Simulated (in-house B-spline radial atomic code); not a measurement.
**Lr³⁵⁺: excited configurations in jj coupling**

How much energy does it take to promote electrons of Lr³⁵⁺ to other shells? Each configuration is solved by itself and compared with the reference.

The numbers are computed with in-house B-spline radial atomic code version 1 (Dirac-Hartree-Fock, average of configuration, Fermi nucleus, basis-set limit), except any that are marked as measured or tabulated.

### Step 1. The system

```
element       : lawrencium (Z = 103)
charge        : +35
electrons     : 68
configuration : 1s2 2s2 2p6 3s2 3p6 3d10 4s2 4p6 4d10 4f14 5s2 5p6
Hamiltonian   : Dirac-Coulomb
nucleus       : Fermi, rms radius 5.947 fm
```

Settings, as recorded:

```ini
Z = 103
electrons = 68.0
configuration = 1s2 2s2 2p6 3s2 3p6 3d10 4s2 4p6 4d10 4f14 5s2 5p6
hamiltonian = dirac
method = hf
spin_polarised = False
nucleus = fermi
rms_radius = 5.946506266393366
mass_number = 266
atomic_mass = 266.119874
speed_of_light = 137.035999084
```

The reference is known from an earlier run: -37146.400560 hartree in all. Up to eight levels, counted from the top:

| orbital | occupation | energy (eV) | <r> (bohr) |
| --- | --- | --- | --- |
| 4p3/2 | 4 | -2624.74 | 0.2972 |
| 4d3/2 | 4 | -2292.70 | 0.2898 |
| 4d5/2 | 6 | -2210.54 | 0.3002 |
| 4f5/2 | 6 | -1779.55 | 0.2793 |
| 4f7/2 | 8 | -1756.22 | 0.2841 |
| 5s1/2 | 2 | -1526.65 | 0.5069 |
| 5p1/2 | 2 | -1425.14 | 0.5138 |
| 5p3/2 | 4 | -1276.85 | 0.5707 |

### Step 2. Configuration 1s2 2s2 2p6 3s2 3p6 3d10 4s2 4p6 4d10 4f-6 4f+7 5s2 5p6 5f-1

In configurations, a minus sign after the shell means j = l − 1/2 and a plus sign j = l + 1/2; the count of electrons follows.

The settings differ from step 1 so:

```diff
@@ -2,3 +2,3 @@
 electrons = 68.0
-configuration = 1s2 2s2 2p6 3s2 3p6 3d10 4s2 4p6 4d10 4f14 5s2 5p6
+configuration = 1s2 2s2 2p6 3s2 3p6 3d10 4s2 4p6 4d10 4f-6 4f+7 5s2 5p6 5f-1
 hamiltonian = dirac
```

Main fields of the result record, rounded:

```text
{
  "status": "converged",
  "iterations": 9,
  "energy [hartree]": {"total": -37116.7152889, "kinetic": 48995.477513, "nuclear": -96133.1568438, "coulomb": 10546.3243868, "exact_exchange": -525.360345028},
  "breit [hartree]": {"gaunt": 63.66194, "retardation": -6.575924, "frequency_dependence": -1.741186},
  "qed [hartree]": {"self_energy": 56.59486, "uehling": -17.09631, "wichmann_kroll": 1.019432},
  "recoil [hartree]": 0.04094885,
  "total_with_corrections [hartree]": -37020.8115347,
  "orbitals [hartree, bohr; first row names the columns]": [
    ["name", "occ", "eps", "<r>"],
    ["1s1/2", 2.0, -5709.2108, 0.011431],
    ["2s1/2", 2.0, -1157.7538, 0.047023],
    ["2p1/2", 2.0, -1121.7968, 0.037385],
    ["2p3/2", 4.0, -870.54639, 0.049192],
    ["3s1/2", 2.0, -337.07567, 0.12309],
    ["3p1/2", 2.0, -320.59032, 0.11483],
    ["3p3/2", 4.0, -260.26271, 0.13568],
    ["3d3/2", 4.0, -235.05082, 0.11641],
    ["3d5/2", 6.0, -223.71371, 0.1223],
    ["4s1/2", 2.0, -122.33328, 0.26311],
    ["4p1/2", 2.0, -114.57394, 0.25955],
    ["4p3/2", 4.0, -97.3701, 0.29626],
    ["4d3/2", 4.0, -85.252901, 0.28859],
    ["4d5/2", 6.0, -82.089395, 0.29893],
    ["4f5/2", 6.0, -66.483075, 0.27737],
    ["4f7/2", 7.0, -65.541455, 0.28223],
    ["5s1/2", 2.0, -56.566967, 0.50424],
    ["5p1/2", 2.0, -52.8574, 0.5109],
    ["5p3/2", 4.0, -47.283555, 0.56742],
    ["5f5/2", 1.0, -34.65991, 0.62205]
  ],
  "sum_r [bohr^k]": {"-1": 933.7205, "1": 16.34661, "2": 6.246689},
  "energy_minus_base [hartree]": 29.6852708,
  "energy_minus_base_with_corrections [hartree]": 29.688081
}
```

Wall time 0.95 s (1 thread, shared host).

energy_minus_base is the energy less that of the reference run.

### Step 3. 1s2 2s2 2p6 3s2 3p6 3d10 4s2 4p6 4d10 4f-6 4f+7 5s2 5p6 9d-1

The settings differ from step 2 so:

```diff
@@ -2,3 +2,3 @@
 electrons = 68.0
-configuration = 1s2 2s2 2p6 3s2 3p6 3d10 4s2 4p6 4d10 4f-6 4f+7 5s2 5p6 5f-1
+configuration = 1s2 2s2 2p6 3s2 3p6 3d10 4s2 4p6 4d10 4f-6 4f+7 5s2 5p6 9d-1
 hamiltonian = dirac
```

From the record:

```text
{
  "status": "converged",
  "iterations": 9,
  "energy [hartree]": {"total": -37092.1328742, "kinetic": 48972.1286376, "nuclear": -96004.6022498, "coulomb": 10464.9858368, "exact_exchange": -524.645098743},
  "breit [hartree]": {"gaunt": 63.6576, "retardation": -6.575085, "frequency_dependence": -1.741742},
  "qed [hartree]": {"self_energy": 56.599, "uehling": -17.09712, "wichmann_kroll": 1.01948},
  "recoil [hartree]": 0.0409379,
  "total_with_corrections [hartree]": -36996.2298099,
  "orbitals [hartree, bohr; first row names the columns]": [
    ["name", "occ", "eps", "<r>"],
    ["1s1/2", 2.0, -5710.4707, 0.011431],
    ["2s1/2", 2.0, -1159.0422, 0.047023],
    ["2p1/2", 2.0, -1123.0794, 0.037386],
    ["2p3/2", 4.0, -871.836, 0.049193],
    ["3s1/2", 2.0, -338.37151, 0.12308],
    ["3p1/2", 2.0, -321.87864, 0.11482],
    ["3p3/2", 4.0, -261.5544, 0.13567],
    ["3d3/2", 4.0, -236.32837, 0.11639],
    ["3d5/2", 6.0, -225.01493, 0.12229],
    ["4s1/2", 2.0, -123.53822, 0.26298],
    ["4p1/2", 2.0, -115.77797, 0.2594],
    ["4p3/2", 4.0, -98.551477, 0.29603],
    ["4d3/2", 4.0, -86.434183, 0.28825],
    ["4d5/2", 6.0, -83.269223, 0.29861],
    ["4f5/2", 6.0, -67.65486, 0.27695],
    ["4f7/2", 7.0, -66.740206, 0.28175],
    ["5s1/2", 2.0, -57.578512, 0.5027],
    ["5p1/2", 2.0, -53.832399, 0.50901],
    ["5p3/2", 4.0, -48.240109, 0.56499],
    ["9d3/2", 1.0, -10.059474, 2.6123]
  ],
  "sum_r [bohr^k]": {"-1": 932.4724, "1": 18.30938, "2": 13.40027},
  "energy_minus_base [hartree]": 54.2676855,
  "energy_minus_base_with_corrections [hartree]": 54.2698059
}
```

Run time: 3 s. Hardware: 1 thread, shared host.

### Step 4. Configuration 1s2 2s2 2p6 3s2 3p6 3d10 4s2 4p6 4d10 4f14 5s2 5p-1 5p+4 5g-1

The settings differ from step 3 so:

```diff
@@ -2,3 +2,3 @@
 electrons = 68.0
-configuration = 1s2 2s2 2p6 3s2 3p6 3d10 4s2 4p6 4d10 4f-6 4f+7 5s2 5p6 9d-1
+configuration = 1s2 2s2 2p6 3s2 3p6 3d10 4s2 4p6 4d10 4f14 5s2 5p-1 5p+4 5g-1
 hamiltonian = dirac
```

From the record:

```text
{
  "status": "converged",
  "iterations": 9,
  "energy [hartree]": {"total": -37122.1627839, "kinetic": 48977.169445, "nuclear": -96165.6807334, "coulomb": 10593.9530598, "exact_exchange": -527.604555352},
  "breit [hartree]": {"gaunt": 63.55173, "retardation": -6.564753, "frequency_dependence": -1.743971},
  "qed [hartree]": {"self_energy": 56.57364, "uehling": -17.08914, "wichmann_kroll": 1.018928},
  "recoil [hartree]": 0.04096894,
  "total_with_corrections [hartree]": -37026.3753762,
  "orbitals [hartree, bohr; first row names the columns]": [
    ["name", "occ", "eps", "<r>"],
    ["1s1/2", 2.0, -5708.7702, 0.011431],
    ["2s1/2", 2.0, -1157.0623, 0.047019],
    ["2p1/2", 2.0, -1121.1187, 0.037383],
    ["2p3/2", 4.0, -869.84646, 0.049187],
    ["3s1/2", 2.0, -336.1902, 0.12308],
    ["3p1/2", 2.0, -319.65746, 0.11483],
    ["3p3/2", 4.0, -259.4028, 0.13569],
    ["3d3/2", 4.0, -234.12575, 0.11638],
    ["3d5/2", 6.0, -222.89405, 0.12232],
    ["4s1/2", 2.0, -121.6007, 0.26354],
    ["4p1/2", 2.0, -113.75986, 0.26037],
    ["4p3/2", 4.0, -96.751093, 0.29691],
    ["4d3/2", 4.0, -84.55408, 0.28941],
    ["4d5/2", 6.0, -81.531866, 0.29981],
    ["4f5/2", 6.0, -65.726475, 0.27895],
    ["4f7/2", 8.0, -64.848427, 0.28366],
    ["5s1/2", 2.0, -56.124052, 0.50626],
    ["5p1/2", 1.0, -52.605737, 0.51257],
    ["5p3/2", 4.0, -47.026119, 0.5699],
    ["5g7/2", 1.0, -28.114605, 0.64954]
  ],
  "sum_r [bohr^k]": {"-1": 934.0361, "1": 16.19565, "2": 6.119819},
  "energy_minus_base [hartree]": 24.2377758,
  "energy_minus_base_with_corrections [hartree]": 24.1242396
}
```

Run time: 1 s. Hardware: 1 thread, shared host.

### Step 5. 1s2 2s2 2p6 3s2 3p6 3d10 4s2 4p6 4d10 4f-5 4f+8 5s2 5p6 8g+1

The settings differ from step 4 so:

```diff
@@ -2,3 +2,3 @@
 electrons = 68.0
-configuration = 1s2 2s2 2p6 3s2 3p6 3d10 4s2 4p6 4d10 4f14 5s2 5p-1 5p+4 5g-1
+configuration = 1s2 2s2 2p6 3s2 3p6 3d10 4s2 4p6 4d10 4f-5 4f+8 5s2 5p6 8g+1
 hamiltonian = dirac
```

From the record:

```text
{
  "status": "converged",
  "iterations": 9,
  "energy [hartree]": {"total": -37092.0044636, "kinetic": 48970.0961203, "nuclear": -96007.0016574, "coulomb": 10469.5175452, "exact_exchange": -524.616471807},
  "breit [hartree]": {"gaunt": 63.63192, "retardation": -6.57449, "frequency_dependence": -1.742242},
  "qed [hartree]": {"self_energy": 56.60219, "uehling": -17.09724, "wichmann_kroll": 1.019487},
  "recoil [hartree]": 0.04094125,
  "total_with_corrections [hartree]": -36996.1238902,
  "orbitals [hartree, bohr; first row names the columns]": [
    ["name", "occ", "eps", "<r>"],
    ["1s1/2", 2.0, -5710.4488, 0.011431],
    ["2s1/2", 2.0, -1159.0175, 0.047023],
    ["2p1/2", 2.0, -1123.0531, 0.037385],
    ["2p3/2", 4.0, -871.81337, 0.049193],
    ["3s1/2", 2.0, -338.32237, 0.12308],
    ["3p1/2", 2.0, -321.78025, 0.11479],
    ["3p3/2", 4.0, -261.53531, 0.13567],
    ["3d3/2", 4.0, -236.17541, 0.11633],
    ["3d5/2", 6.0, -225.04167, 0.12231],
    ["4s1/2", 2.0, -123.45142, 0.26296],
    ["4p1/2", 2.0, -115.60091, 0.2594],
    ["4p3/2", 4.0, -98.499432, 0.29598],
    ["4d3/2", 4.0, -86.18771, 0.28837],
    ["4d5/2", 6.0, -83.28078, 0.29847],
    ["4f5/2", 5.0, -67.509752, 0.27698],
    ["4f7/2", 8.0, -66.6974, 0.28165],
    ["5s1/2", 2.0, -57.488654, 0.50276],
    ["5p1/2", 2.0, -53.7297, 0.50919],
    ["5p3/2", 4.0, -48.158071, 0.56505],
    ["8g9/2", 1.0, -10.778174, 2.2166]
  ],
  "sum_r [bohr^k]": {"-1": 932.4957, "1": 17.9178, "2": 11.36111},
  "energy_minus_base [hartree]": 54.3960961,
  "energy_minus_base_with_corrections [hartree]": 54.3757256
}
```

Wall time 1.2 s (1 thread, shared host).

### Step 6. 1s2 2s2 2p6 3s2 3p6 3d10 4s2 4p6 4d10 4f-5 4f+8 5s2 5p6 8d+1

The settings differ from step 5 so:

```diff
@@ -2,3 +2,3 @@
 electrons = 68.0
-configuration = 1s2 2s2 2p6 3s2 3p6 3d10 4s2 4p6 4d10 4f-5 4f+8 5s2 5p6 8g+1
+configuration = 1s2 2s2 2p6 3s2 3p6 3d10 4s2 4p6 4d10 4f-5 4f+8 5s2 5p6 8d+1
 hamiltonian = dirac
```

From the record:

```text
{
  "status": "converged",
  "iterations": 9,
  "energy [hartree]": {"total": -37094.2190033, "kinetic": 48972.3988689, "nuclear": -96014.1956534, "coulomb": 10472.1956494, "exact_exchange": -524.617868195},
  "breit [hartree]": {"gaunt": 63.6375, "retardation": -6.575481, "frequency_dependence": -1.742314},
  "qed [hartree]": {"self_energy": 56.6023, "uehling": -17.09717, "wichmann_kroll": 1.019483},
  "recoil [hartree]": 0.04094194,
  "total_with_corrections [hartree]": -36998.3337467,
  "orbitals [hartree, bohr; first row names the columns]": [
    ["name", "occ", "eps", "<r>"],
    ["1s1/2", 2.0, -5710.3782, 0.011431],
    ["2s1/2", 2.0, -1158.9516, 0.047024],
    ["2p1/2", 2.0, -1122.9843, 0.037385],
    ["2p3/2", 4.0, -871.74924, 0.049193],
    ["3s1/2", 2.0, -338.27574, 0.12308],
    ["3p1/2", 2.0, -321.73144, 0.1148],
    ["3p3/2", 4.0, -261.49148, 0.13568],
    ["3d3/2", 4.0, -236.12611, 0.11634],
    ["3d5/2", 6.0, -224.99568, 0.12232],
    ["4s1/2", 2.0, -123.42233, 0.26296],
    ["4p1/2", 2.0, -115.57148, 0.25941],
    ["4p3/2", 4.0, -98.470384, 0.29599],
    ["4d3/2", 4.0, -86.158811, 0.28838],
    ["4d5/2", 6.0, -83.25171, 0.29847],
    ["4f5/2", 5.0, -67.48107, 0.27699],
    ["4f7/2", 8.0, -66.665052, 0.28165],
    ["5s1/2", 2.0, -57.459034, 0.50272],
    ["5p1/2", 2.0, -53.698972, 0.50916],
    ["5p3/2", 4.0, -48.127012, 0.565],
    ["8d5/2", 1.0, -12.992709, 2.0078]
  ],
  "sum_r [bohr^k]": {"-1": 932.5656, "1": 17.70891, "2": 10.28725},
  "energy_minus_base [hartree]": 52.1815565,
  "energy_minus_base_with_corrections [hartree]": 52.1658691
}
```

It took 1.1 s on 1 thread, shared host.

### Step 7. The excitation energies

| net move | configuration | energy above the reference (eV) | with Breit, QED, recoil (eV) | largest <r> (bohr) |
| --- | --- | --- | --- | --- |
| 5p1/2 → 5g7/2 | 1s2 2s2 2p6 3s2 3p6 3d10 4s2 4p6 4d10 4f14 5s2 5p-1 5p+4 5g-1 | 659.54 | 656.45 | 0.650 |
| 4f7/2 → 5f5/2 | 1s2 2s2 2p6 3s2 3p6 3d10 4s2 4p6 4d10 4f-6 4f+7 5s2 5p6 5f-1 | 807.78 | 807.85 | 0.622 |
| 4f5/2 → 8d5/2 | 1s2 2s2 2p6 3s2 3p6 3d10 4s2 4p6 4d10 4f-5 4f+8 5s2 5p6 8d+1 | 1419.93 | 1419.51 | 2.01 |
| 4f7/2 → 9d3/2 | 1s2 2s2 2p6 3s2 3p6 3d10 4s2 4p6 4d10 4f-6 4f+7 5s2 5p6 9d-1 | 1476.70 | 1476.76 | 2.61 |
| 4f5/2 → 8g9/2 | 1s2 2s2 2p6 3s2 3p6 3d10 4s2 4p6 4d10 4f-5 4f+8 5s2 5p6 8g+1 | 1480.19 | 1479.64 | 2.22 |

The lowest of them is 5p1/2 → 5g7/2 at 659.54 eV and the highest 4f5/2 → 8g9/2 at 1480.19 eV. Koopmans' estimate of the ionisation threshold is 1276.85 eV; 3 configurations exceed it by over 2 % and could autoionise. These are averages over configurations, without correlation, not spectroscopic levels.
